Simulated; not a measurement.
# CH₄OSn with the probe H2: a probe moved round a molecule

A grid of calculations on CH₄OSn (SMILES O=[CH][SnH3]) with the probe H2, to see where the energy is lowest and how it rises around there.

The runs use an electronic-structure code; RKS PBE0-D4/def2-SVPD.

## 1. Starting geometry

SMILES `O=[CH][SnH3]`, 7 atoms, charge 0, spin multiplicity 1.

Atoms are counted from 1 here; the program's logs count them from 0.

Bond lengths: O1–C2 1.211 Å, C2–Sn3 2.251 Å, C2–H4 1.134 Å, Sn3–H5 1.730 Å, Sn3–H6 1.724 Å, Sn3–H7 1.725 Å. Angles: O1–C2–Sn3 122.4°, O1–C2–H4 120.3°, Sn3–C2–H4 117.3°, C2–Sn3–H5 109.4°, C2–Sn3–H6 108.9°, C2–Sn3–H7 108.9°, H5–Sn3–H6 110.2°, H5–Sn3–H7 110.0°, H6–Sn3–H7 109.5°.

Geometry (Å):

```xyz
7

O    -0.1443   -1.9191    1.1712
C    -0.4315   -1.2770    0.1860
Sn    0.2761    0.8368   -0.1263
H    -1.0734   -1.7361   -0.6285
H    -0.3876    1.4518   -1.6003
H    -0.2380    1.8014    1.2070
H     1.9987    0.8422   -0.2091
```

This geometry comes from a loose relaxation at PBE in a small basis, which is not shown.

## 2. Relaxing the molecule

Contents of input.yaml:

```yaml
crystal:
  periodic: [false, false, false]
  atoms:
    - { symbol: O, position_ang: [-0.144282, -1.919126, 1.171193] }
    - { symbol: C, position_ang: [-0.431549, -1.277001, 0.186026] }
    - { symbol: Sn, position_ang: [0.276057, 0.83682, -0.126296] }
    - { symbol: H, position_ang: [-1.073427, -1.73614, -0.6285] }
    - { symbol: H, position_ang: [-0.387574, 1.451778, -1.600323] }
    - { symbol: H, position_ang: [-0.237957, 1.801431, 1.20699] }
    - { symbol: H, position_ang: [1.998742, 0.842247, -0.20908] }
basis:
  gaussian: { orbitals: def2-SVPD }
hamiltonian:
  xc: pbe0
  dispersion: d4
output:
  forces: true
relax:
  f_tol: 0.003
  max_steps: 120
```

On the command line:

```
$ dft run input.yaml --threads 1 --pin off --max-ram 2560MiB --backend cpu --events-out ev --progress --plain --runs-dir out
```

Log:

```text
Warning: RAYON_NUM_THREADS=1 ignored (pool sized by the plan → 1); use --threads N
The last accepted step is kept in <dir> (removed where the run ends without a failure and the disk answers)
Engine: dft, x86_64-unknown-linux-gnu
Functional definition: PBE0
  parameter a = 0.25
  parameter kappa = 0.804
  parameter beta = 0.06672455060314922
  exchange = (1 - a)*pbe_x(kappa = kappa, mu = beta*pi^2/3) + a*exact_x
  correlation = pbe_c(beta = beta)
1249 factors; integrals over basis functions are off by at most 2.8e-4 eV
mean field evaluation 1: about -8969.8355 eV, gradient 4.1e1 eV
mean field evaluation 2: about -8955.9706 eV, gradient 9.2e1 eV
mean field evaluation 4: about -8973.1883 eV, gradient 5.2e0 eV
mean field evaluation 8: about -8973.2717 eV, gradient 2.9e-2 eV
mean field -8973.27165284 eV, -329.7616509397 hartree, gradient 2.2e-5 eV, S^2 0.000000; 0 other end points of the search recorded, 0 dependent functions left out
the calculation of the forces begins
reference -8973.27168784 eV, -329.7616522262 hartree; 20, 20 occupied and 87, 87 virtual orbitals, 1249 factors
relax step   1: F+E_penalty+E_count = -8973.36524543 eV  Δ(F+E_penalty+E_count) = +0.000e0 eV  max|allowed force component| = 9.061e-1 eV/Å  Δτ_max = 0.0000 Å  (26 SCF iters, accepted)
these checks for a lower state are left out or cut short: starts, cluster_reference, orbital_swaps, neighbouring_geometries, increment
1249 factors; integrals over basis functions are off by at most 2.8e-4 eV
mean field evaluation 16: about -8973.2122 eV, gradient 5.4e0 eV
mean field -8973.27936131 eV, -329.7619342210 hartree, gradient 1.7e-5 eV, S^2 0.000000; 0 other end points of the search recorded, 0 dependent functions left out
the calculation of the forces begins
reference -8973.27939590 eV, -329.7619354923 hartree; 20, 20 occupied and 87, 87 virtual orbitals, 1249 factors
relax step   2: F+E_penalty+E_count = -8973.37405585 eV  Δ(F+E_penalty+E_count) = -8.810e-3 eV  max|allowed force component| = 2.835e-1 eV/Å  Δτ_max = 0.0646 Å  (30 SCF iters, accepted)
these checks for a lower state are left out or cut short: starts, cluster_reference, orbital_swaps, neighbouring_geometries, increment
1249 factors; integrals over basis functions are off by at most 2.8e-4 eV
mean field -8973.28570929 eV, -329.7621675049 hartree, gradient 9.3e-6 eV, S^2 0.000000; 0 other end points of the search recorded, 0 dependent functions left out
the calculation of the forces begins
reference -8973.28574396 eV, -329.7621687790 hartree; 20, 20 occupied and 87, 87 virtual orbitals, 1249 factors
relax step   3: F+E_penalty+E_count = -8973.38015041 eV  Δ(F+E_penalty+E_count) = -6.095e-3 eV  max|allowed force component| = 3.143e-1 eV/Å  Δτ_max = 0.0372 Å  (31 SCF iters, accepted)
[... from here on, the SCF cycles and remarks between the steps are left out ...]
relax step   4: F+E_penalty+E_count = -8973.38267184 eV  Δ(F+E_penalty+E_count) = -2.521e-3 eV  max|allowed force component| = 2.388e-1 eV/Å  Δτ_max = 0.0126 Å  (31 SCF iters, accepted)
relax step   5: F+E_penalty+E_count = -8973.38319679 eV  Δ(F+E_penalty+E_count) = -5.249e-4 eV  max|allowed force component| = 8.411e-2 eV/Å  Δτ_max = 0.0040 Å  (25 SCF iters, accepted)
relax step   6: F+E_penalty+E_count = -8973.38356565 eV  Δ(F+E_penalty+E_count) = -3.689e-4 eV  max|allowed force component| = 1.348e-2 eV/Å  Δτ_max = 0.0116 Å  (30 SCF iters, accepted)
relax step   7: F+E_penalty+E_count = -8973.38359939 eV  Δ(F+E_penalty+E_count) = -3.374e-5 eV  max|allowed force component| = 7.824e-3 eV/Å  Δτ_max = 0.0085 Å  (31 SCF iters, accepted)
relax step   8: F+E_penalty+E_count = -8973.38361759 eV  Δ(F+E_penalty+E_count) = -1.820e-5 eV  max|allowed force component| = 9.470e-4 eV/Å  Δτ_max = 0.0079 Å  (31 SCF iters, accepted)
relax step   9: F+E_penalty+E_count = -8973.38302982 eV  Δ(F+E_penalty+E_count) = +5.878e-4 eV  max|allowed force component| = 2.470e-1 eV/Å  Δτ_max = 0.0848 Å  (30 SCF iters, rejected (line search))
relax step  10: F+E_penalty+E_count = -8973.38366729 eV  Δ(F+E_penalty+E_count) = -4.969e-5 eV  max|allowed force component| = 1.648e-2 eV/Å  Δτ_max = 0.0235 Å  (30 SCF iters, accepted)
relax step  11: F+E_penalty+E_count = -8973.38193639 eV  Δ(F+E_penalty+E_count) = +1.731e-3 eV  max|allowed force component| = 4.379e-1 eV/Å  Δτ_max = 0.0976 Å  (31 SCF iters, rejected (line search))
relax step  12: F+E_penalty+E_count = -8973.38361149 eV  Δ(F+E_penalty+E_count) = +5.580e-5 eV  max|allowed force component| = 2.230e-2 eV/Å  Δτ_max = 0.0091 Å  (31 SCF iters, rejected (line search))
relax step  13: F+E_penalty+E_count = -8973.38368547 eV  Δ(F+E_penalty+E_count) = -1.819e-5 eV  max|allowed force component| = 7.266e-3 eV/Å  Δτ_max = 0.0044 Å  (25 SCF iters, accepted)
relax step  14: F+E_penalty+E_count = -8973.38371837 eV  Δ(F+E_penalty+E_count) = -3.289e-5 eV  max|allowed force component| = 1.099e-1 eV/Å  Δτ_max = 0.0486 Å  (30 SCF iters, accepted)
relax step  15: F+E_penalty+E_count = -8973.38376581 eV  Δ(F+E_penalty+E_count) = -4.744e-5 eV  max|allowed force component| = 9.801e-2 eV/Å  Δτ_max = 0.0056 Å  (25 SCF iters, accepted)
relax step  16: F+E_penalty+E_count = -8973.38397736 eV  Δ(F+E_penalty+E_count) = -2.116e-4 eV  max|allowed force component| = 2.402e-3 eV/Å  Δτ_max = 0.0230 Å  (29 SCF iters, accepted)
relax step  17: F+E_penalty+E_count = -8973.38400860 eV  Δ(F+E_penalty+E_count) = -3.124e-5 eV  max|allowed force component| = 1.140e-1 eV/Å  Δτ_max = 0.0775 Å  (31 SCF iters, accepted)
relax step  18: F+E_penalty+E_count = -8973.38415525 eV  Δ(F+E_penalty+E_count) = -1.466e-4 eV  max|allowed force component| = 6.972e-2 eV/Å  Δτ_max = 0.0304 Å  (30 SCF iters, accepted)
relax step  19: F+E_penalty+E_count = -8973.38425549 eV  Δ(F+E_penalty+E_count) = -1.002e-4 eV  max|allowed force component| = 5.579e-2 eV/Å  Δτ_max = 0.0191 Å  (30 SCF iters, accepted)
relax step  20: F+E_penalty+E_count = -8973.38462490 eV  Δ(F+E_penalty+E_count) = -3.694e-4 eV  max|allowed force component| = 1.025e-2 eV/Å  Δτ_max = 0.0354 Å  (30 SCF iters, accepted)
relax step  21: F+E_penalty+E_count = -8973.38446682 eV  Δ(F+E_penalty+E_count) = +1.581e-4 eV  max|allowed force component| = 2.245e-1 eV/Å  Δτ_max = 0.0786 Å  (31 SCF iters, rejected (line search))
relax step  22: F+E_penalty+E_count = -8973.38482488 eV  Δ(F+E_penalty+E_count) = -2.000e-4 eV  max|allowed force component| = 7.567e-2 eV/Å  Δτ_max = 0.0393 Å  (29 SCF iters, accepted)
relax step  23: F+E_penalty+E_count = -8973.38040428 eV  Δ(F+E_penalty+E_count) = +4.421e-3 eV  max|allowed force component| = 5.288e-1 eV/Å  Δτ_max = 0.0993 Å  (31 SCF iters, rejected (line search))
relax step  24: F+E_penalty+E_count = -8973.38530288 eV  Δ(F+E_penalty+E_count) = -4.780e-4 eV  max|allowed force component| = 2.344e-2 eV/Å  Δτ_max = 0.0405 Å  (30 SCF iters, accepted)
relax step  25: F+E_penalty+E_count = -8973.38558783 eV  Δ(F+E_penalty+E_count) = -2.849e-4 eV  max|allowed force component| = 1.456e-1 eV/Å  Δτ_max = 0.0488 Å  (30 SCF iters, accepted)
relax step  26: F+E_penalty+E_count = -8973.38510637 eV  Δ(F+E_penalty+E_count) = +4.815e-4 eV  max|allowed force component| = 1.949e-1 eV/Å  Δτ_max = 0.0553 Å  (31 SCF iters, rejected (line search))
relax step  27: F+E_penalty+E_count = -8973.38592174 eV  Δ(F+E_penalty+E_count) = -3.339e-4 eV  max|allowed force component| = 6.831e-2 eV/Å  Δτ_max = 0.0270 Å  (29 SCF iters, accepted)
relax step  28: F+E_penalty+E_count = -8973.38626805 eV  Δ(F+E_penalty+E_count) = -3.463e-4 eV  max|allowed force component| = 2.979e-2 eV/Å  Δτ_max = 0.0363 Å  (30 SCF iters, accepted)
relax step  29: F+E_penalty+E_count = -8973.38661663 eV  Δ(F+E_penalty+E_count) = -3.486e-4 eV  max|allowed force component| = 1.186e-1 eV/Å  Δτ_max = 0.0549 Å  (30 SCF iters, accepted)
relax step  30: F+E_penalty+E_count = -8973.38686870 eV  Δ(F+E_penalty+E_count) = -2.521e-4 eV  max|allowed force component| = 1.124e-1 eV/Å  Δτ_max = 0.0064 Å  (31 SCF iters, accepted)
relax step  31: F+E_penalty+E_count = -8973.38740366 eV  Δ(F+E_penalty+E_count) = -5.350e-4 eV  max|allowed force component| = 6.033e-3 eV/Å  Δτ_max = 0.0392 Å  (30 SCF iters, accepted)
relax step  32: F+E_penalty+E_count = -8973.38326994 eV  Δ(F+E_penalty+E_count) = +4.134e-3 eV  max|allowed force component| = 7.207e-1 eV/Å  Δτ_max = 0.1430 Å  (31 SCF iters, rejected (line search))
relax step  33: F+E_penalty+E_count = -8973.38774900 eV  Δ(F+E_penalty+E_count) = -3.453e-4 eV  max|allowed force component| = 4.706e-3 eV/Å  Δτ_max = 0.0364 Å  (29 SCF iters, accepted)
relax step  34: F+E_penalty+E_count = -8973.38719818 eV  Δ(F+E_penalty+E_count) = +5.508e-4 eV  max|allowed force component| = 3.630e-1 eV/Å  Δτ_max = 0.0926 Å  (31 SCF iters, rejected (line search))
relax step  35: F+E_penalty+E_count = -8973.38787152 eV  Δ(F+E_penalty+E_count) = -1.225e-4 eV  max|allowed force component| = 2.815e-2 eV/Å  Δτ_max = 0.0462 Å  (30 SCF iters, accepted)
relax step  36: F+E_penalty+E_count = -8973.38715195 eV  Δ(F+E_penalty+E_count) = +7.196e-4 eV  max|allowed force component| = 1.250e-1 eV/Å  Δτ_max = 0.0451 Å  (30 SCF iters, rejected (line search))
relax step  37: F+E_penalty+E_count = -8973.38827629 eV  Δ(F+E_penalty+E_count) = -4.048e-4 eV  max|allowed force component| = 1.628e-2 eV/Å  Δτ_max = 0.0225 Å  (30 SCF iters, accepted)
relax step  38: F+E_penalty+E_count = -8973.38842028 eV  Δ(F+E_penalty+E_count) = -1.440e-4 eV  max|allowed force component| = 5.482e-2 eV/Å  Δτ_max = 0.0231 Å  (29 SCF iters, accepted)
relax step  39: F+E_penalty+E_count = -8973.38847979 eV  Δ(F+E_penalty+E_count) = -5.951e-5 eV  max|allowed force component| = 9.630e-2 eV/Å  Δτ_max = 0.0201 Å  (30 SCF iters, accepted)
relax step  40: F+E_penalty+E_count = -8973.38854141 eV  Δ(F+E_penalty+E_count) = -6.161e-5 eV  max|allowed force component| = 1.041e-1 eV/Å  Δτ_max = 0.0101 Å  (31 SCF iters, accepted)
relax step  41: F+E_penalty+E_count = -8973.38861177 eV  Δ(F+E_penalty+E_count) = -7.036e-5 eV  max|allowed force component| = 1.229e-1 eV/Å  Δτ_max = 0.0170 Å  (30 SCF iters, accepted)
relax step  42: F+E_penalty+E_count = -8973.38868653 eV  Δ(F+E_penalty+E_count) = -7.476e-5 eV  max|allowed force component| = 1.123e-1 eV/Å  Δτ_max = 0.0138 Å  (31 SCF iters, accepted)
relax step  43: F+E_penalty+E_count = -8973.38886253 eV  Δ(F+E_penalty+E_count) = -1.760e-4 eV  max|allowed force component| = 6.241e-2 eV/Å  Δτ_max = 0.0334 Å  (30 SCF iters, accepted)
relax step  44: F+E_penalty+E_count = -8973.38892920 eV  Δ(F+E_penalty+E_count) = -6.668e-5 eV  max|allowed force component| = 4.550e-2 eV/Å  Δτ_max = 0.0153 Å  (31 SCF iters, accepted)
relax step  45: F+E_penalty+E_count = -8973.38897887 eV  Δ(F+E_penalty+E_count) = -4.966e-5 eV  max|allowed force component| = 2.053e-2 eV/Å  Δτ_max = 0.0145 Å  (30 SCF iters, accepted)
relax step  46: F+E_penalty+E_count = -8973.38901822 eV  Δ(F+E_penalty+E_count) = -3.935e-5 eV  max|allowed force component| = 2.354e-2 eV/Å  Δτ_max = 0.0195 Å  (30 SCF iters, accepted)
relax step  47: F+E_penalty+E_count = -8973.38903853 eV  Δ(F+E_penalty+E_count) = -2.031e-5 eV  max|allowed force component| = 2.465e-2 eV/Å  Δτ_max = 0.0170 Å  (30 SCF iters, accepted)
relax step  48: F+E_penalty+E_count = -8973.38904985 eV  Δ(F+E_penalty+E_count) = -1.133e-5 eV  max|allowed force component| = 1.073e-2 eV/Å  Δτ_max = 0.0095 Å  (30 SCF iters, accepted)
relax step  49: F+E_penalty+E_count = -8973.38904867 eV  Δ(F+E_penalty+E_count) = +1.186e-6 eV  max|allowed force component| = 1.162e-2 eV/Å  Δτ_max = 0.0130 Å  (31 SCF iters, rejected (line search))
relax step  50: F+E_penalty+E_count = -8973.38905321 eV  Δ(F+E_penalty+E_count) = -3.354e-6 eV  max|allowed force component| = 7.152e-3 eV/Å  Δτ_max = 0.0064 Å  (30 SCF iters, accepted)
relax step  51: F+E_penalty+E_count = -8973.38905324 eV  Δ(F+E_penalty+E_count) = -2.958e-8 eV  max|allowed force component| = 1.206e-2 eV/Å  Δτ_max = 0.0052 Å  (25 SCF iters, accepted)
relax step  52: F+E_penalty+E_count = -8973.38905676 eV  Δ(F+E_penalty+E_count) = -3.522e-6 eV  max|allowed force component| = 4.979e-3 eV/Å  Δτ_max = 0.0019 Å  (24 SCF iters, accepted)
relax step  53: F+E_penalty+E_count = -8973.38905715 eV  Δ(F+E_penalty+E_count) = -3.899e-7 eV  max|allowed force component| = 3.233e-3 eV/Å  Δτ_max = 0.0003 Å  (20 SCF iters, accepted)
relax step  54: F+E_penalty+E_count = -8973.38905689 eV  Δ(F+E_penalty+E_count) = +2.554e-7 eV  max|allowed force component| = 4.509e-3 eV/Å  Δτ_max = 0.0006 Å  (20 SCF iters, rejected (line search))
these checks for a lower state are left out or cut short: starts, cluster_reference, orbital_swaps, neighbouring_geometries, increment
1249 factors; integrals over basis functions are off by at most 2.8e-4 eV
mean field -8973.29477532 eV, -329.7625006754 hartree, gradient 1.0e-5 eV, S^2 0.000000; 0 other end points of the search recorded, 0 dependent functions left out
the calculation of the forces begins
reference -8973.29481023 eV, -329.7625019582 hartree; 20, 20 occupied and 87, 87 virtual orbitals, 1249 factors
relax step  55: F+E_penalty+E_count = -8973.38905794 eV  Δ(F+E_penalty+E_count) = -7.940e-7 eV  max|allowed force component| = 8.119e-4 eV/Å  Δτ_max = 0.0003 Å  (20 SCF iters, accepted)
1249 factors; integrals over basis functions are off by at most 2.8e-4 eV
mean field evaluation 384: about -8973.0603 eV, gradient 9.8e0 eV
mean field -8973.29477532 eV, -329.7625006754 hartree, gradient 1.0e-5 eV, S^2 0.000000; 1 other end points of the search recorded, 0 dependent functions left out
the calculation of the forces begins
reference -8973.29481023 eV, -329.7625019582 hartree; 20, 20 occupied and 87, 87 virtual orbitals, 1249 factors
Total energy: -8973.38909285 eV, -329.7659667805 hartree
Atom 0 at    -0.870633    -1.636959     1.224989 Å, force    -0.000007     0.000175    -0.000195 eV/Å
Atom 1 at    -0.417231    -1.256169     0.181702 Å, force     0.000395    -0.000378    -0.000812 eV/Å
Atom 2 at     0.275164     0.832777    -0.116296 Å, force    -0.000168    -0.000168     0.000219 eV/Å
Atom 3 at    -0.333524    -1.969048    -0.683495 Å, force    -0.000247     0.000347     0.000811 eV/Å
Atom 4 at    -0.620102     1.533678    -1.397899 Å, force    -0.000012     0.000011     0.000044 eV/Å
Atom 5 at     0.033818     1.687286     1.340658 Å, force    -0.000047     0.000014    -0.000009 eV/Å
Atom 6 at     1.932519     0.808445    -0.549648 Å, force     0.000087    -0.000001    -0.000059 eV/Å
Dipole moment:     0.164070     0.149097    -0.367801 e Å
```

Run time: 3.7 min. Hardware: 1 thread of Intel Xeon Platinum 8488C (Sapphire Rapids), shared host; peak memory 0.25 GiB.

Relaxation path: (not every step is listed)

| step | energy from step 1 (eV) | largest force component (eV/Å) |
| --- | --- | --- |
| 1 | 0.0000 | 0.9061 |
| 2 | -0.0088 | 0.2835 |
| 3 | -0.0149 | 0.3143 |
| 4 | -0.0174 | 0.2388 |
| 5 | -0.0180 | 0.0841 |
| 6 | -0.0183 | 0.0135 |
| 7 | -0.0184 | 0.0078 |
| 8 | -0.0184 | 0.0009 |
| 9 | -0.0178 | 0.2470 |
| 13 | -0.0184 | 0.0073 |
| 17 | -0.0188 | 0.1140 |
| 21 | -0.0192 | 0.2245 |
| 25 | -0.0203 | 0.1456 |
| 29 | -0.0214 | 0.1186 |
| 33 | -0.0225 | 0.0047 |
| 37 | -0.0230 | 0.0163 |
| 41 | -0.0234 | 0.1229 |
| 45 | -0.0237 | 0.0205 |
| 49 | -0.0238 | 0.0116 |
| 50 | -0.0238 | 0.0072 |
| 51 | -0.0238 | 0.0121 |
| 52 | -0.0238 | 0.0050 |
| 53 | -0.0238 | 0.0032 |
| 54 | -0.0238 | 0.0045 |
| 55 | -0.0238 | 0.0008 |

Close pairs (by a distance rule), those that changed most:

| bond | before (Å) | after (Å) | change (Å) |
| --- | --- | --- | --- |
| C2–Sn3 | 2.251 | 2.221 | -0.030 |
| Sn3–H6 | 1.724 | 1.706 | -0.018 |
| Sn3–H5 | 1.730 | 1.713 | -0.016 |
| Sn3–H7 | 1.725 | 1.713 | -0.011 |
| O1–C2 | 1.211 | 1.200 | -0.011 |
| C2–H4 | 1.134 | 1.124 | -0.010 |

## 3. Reference run: H₂, relaxed

Contents of input.yaml:

```yaml
crystal:
  periodic: [false, false, false]
  atoms:
    - { symbol: H, position_ang: [0.0, 0.0, -0.02378] }
    - { symbol: H, position_ang: [0.0, 0.0, 0.74378] }
basis:
  gaussian: { orbitals: def2-SVPD }
hamiltonian:
  xc: pbe0
  dispersion: d4
output:
  forces: true
relax:
  f_tol: 0.003
  max_steps: 120
```

On the command line:

```
$ dft run input.yaml --threads 1 --pin off --max-ram 2560MiB --backend cpu --events-out ev --progress --plain --runs-dir out
```

Log, shortened:

```text
Warning: RAYON_NUM_THREADS=1 ignored (pool sized by the plan → 1); use --threads N
[...]
[... 1 set-up line as earlier in the session ...]
[...]
128 factors; their error is unknown
[...]
mean field -31.66711906 eV, -1.1637451608 hartree, gradient 3.2e-5 eV, S^2 0.000000; 0 other end points of the search recorded, 0 dependent functions left out
[...]
reference -31.66712991 eV, -1.1637455595 hartree; 1, 1 occupied and 15, 15 virtual orbitals, 128 factors
relax step   1: F+E_penalty+E_count = -31.66873680 eV  Δ(F+E_penalty+E_count) = +0.000e0 eV  max|allowed force component| = 2.490e-1 eV/Å  Δτ_max = 0.0000 Å  (16 SCF iters, accepted)
[...]
relax step   2: F+E_penalty+E_count = -31.66963286 eV  Δ(F+E_penalty+E_count) = -8.961e-4 eV  max|allowed force component| = 1.326e-2 eV/Å  Δτ_max = 0.0038 Å  (16 SCF iters, accepted)
[...]
relax step   3: F+E_penalty+E_count = -31.66963533 eV  Δ(F+E_penalty+E_count) = -2.469e-6 eV  max|allowed force component| = 2.594e-5 eV/Å  Δτ_max = 0.0002 Å  (11 SCF iters, accepted)
128 factors; their error is unknown
[...]
mean field -31.66802246 eV, -1.1637783600 hartree, gradient 1.6e-5 eV, S^2 0.000000; 1 other end points of the search recorded, 0 dependent functions left out
[...]
reference -31.66803327 eV, -1.1637787575 hartree; 1, 1 occupied and 15, 15 virtual orbitals, 128 factors
Total energy: -31.66964615 eV, -1.1638380294 hartree
Atom 0 at     0.000000     0.000000    -0.020199 Å, force    -0.000000     0.000000     0.000026 eV/Å
Atom 1 at    -0.000000    -0.000000     0.740199 Å, force    -0.000000    -0.000000    -0.000026 eV/Å
Dipole moment:    -0.000000    -0.000000    -0.000000 e Å
```

Run time: 0.18 s. Hardware: 1 thread of Intel Xeon Platinum 8488C (Sapphire Rapids), shared host; peak memory 0.089 GiB.

The steps of the relaxation:

| step | energy from step 1 (eV) | largest force component (eV/Å) |
| --- | --- | --- |
| 1 | 0.0000 | 0.2490 |
| 2 | -0.0009 | 0.0133 |
| 3 | -0.0009 | 0.0000 |

The bond:

| bond | before (Å) | after (Å) | change (Å) |
| --- | --- | --- | --- |
| H1–H2 | 0.768 | 0.760 | -0.007 |

## 4. The grid

The probe is moved over a plane parallel to the molecule's main plane, 3.89 Å above it (x and y are the axes of that plane, centred on the molecule).

The axes are (1) x of the probe's H atom: 11 values from −3.75 Å; (2) y of the probe's H atom: 9 values from −3.00 Å.

Nothing else is relaxed (molecule and probe rigid, the probe upright with H nearest the plane). Energies count from molecule and probe far apart, each relaxed in its own basis (no counterpoise correction). Points are written as (first, second).

The probe H2 moves over a plane: parallel to the molecule's main plane, 3.89 Å above it. The molecule is turned into the frame of its main axes, as the inputs below show.

Of the runs on the grid, 3 are shown in the steps below; the others differ only in the two coordinates.

(Continued in part 2 of 2.)
